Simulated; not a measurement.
# NbAl6Mo: the cost of one run

Method: DFT PBE, scalar-relativistic, plane waves, PAW.

## 1. The structure to begin with

The structure is tetragonal, space group P4/mmm (No. 123). Conventional cell: a = 3.836 Å, b = 3.836 Å, c = 8.496 Å, α = 90.00°, β = 90.00°, γ = 90.00°. Around Al (site symmetry 4/mmm) lie 4 Mo at 2.71 Å and 8 Al at 2.84 Å. Al (site symmetry 4/mmm) is surrounded by 4 Nb at 2.71 Å and 8 Al at 2.89 Å. Al (site symmetry 2mm) has 8 Al at 2.71 to 2.89 Å and 2 Mo at 2.84 Å and 2 Nb at 2.89 Å as nearest neighbours. Nb (site symmetry 4/mmm) is surrounded by 12 Al at 2.71 to 2.89 Å. Mo (site symmetry 4/mmm) has 12 Al at 2.71 to 2.84 Å as nearest neighbours.

Coordinates:

```xyz
8
Lattice="3.8358 0.0000 0.0000 0.0000 3.8358 0.0000 0.0000 0.0000 8.4963" Properties=species:S:1:pos:R:3 pbc="T T T"
Al    1.9179    1.9179    0.0000
Al    0.0000    0.0000    4.2482
Al    0.0000    1.9179    2.0883
Al    1.9179    0.0000    6.4081
Al    1.9179    0.0000    2.0883
Al    0.0000    1.9179    6.4081
Nb    1.9179    1.9179    4.2482
Mo    0.0000    0.0000    0.0000
```

(A quick probe on a coarse mesh, which set the mesh and smearing, is not shown.)

## 3. Relaxing cell and atoms

The input, input.yaml:

```yaml
crystal:
  lattice:
    - [3.835777, 0.0, 0.0]
    - [0.0, 3.835777, 0.0]
    - [0.0, 0.0, 8.496333]
  atoms:
    - { symbol: Al, position: [0.5, 0.5, 0.0] }
    - { symbol: Al, position: [0.0, 0.0, 0.5] }
    - { symbol: Al, position: [0.0, 0.5, 0.245786] }
    - { symbol: Al, position: [0.5, 0.0, 0.754214] }
    - { symbol: Al, position: [0.5, 0.0, 0.245786] }
    - { symbol: Al, position: [0.0, 0.5, 0.754214] }
    - { symbol: Nb, position: [0.5, 0.5, 0.5] }
    - { symbol: Mo, position: [0.0, 0.0, 0.0] }
basis:
  ecutwfc: 420
kpoints:
  mp_grid: { grid: [10, 10, 6] }
hamiltonian:
  xc: pbe
scf:
  occupations: { method: gaussian, width: 0.1 }
output:
  forces: true
  stress: true
  eigenvalues: true
relax:
  adjacent_minimum: "off"
  f_tol: 0.01
  max_steps: 80
  cell: { stress_tol: 0.05 }
```

Run with:

```sh
$ dft run input.yaml --threads 1 --pin off --max-ram 2560MiB --backend cpu --events-out ev --progress --plain --runs-dir out
```

**Question.** How long does this run take on 1 thread of Arm Neoverse V2, shared host, and how much memory does it need?

About 72 s, with a peak of 0.53 GiB.
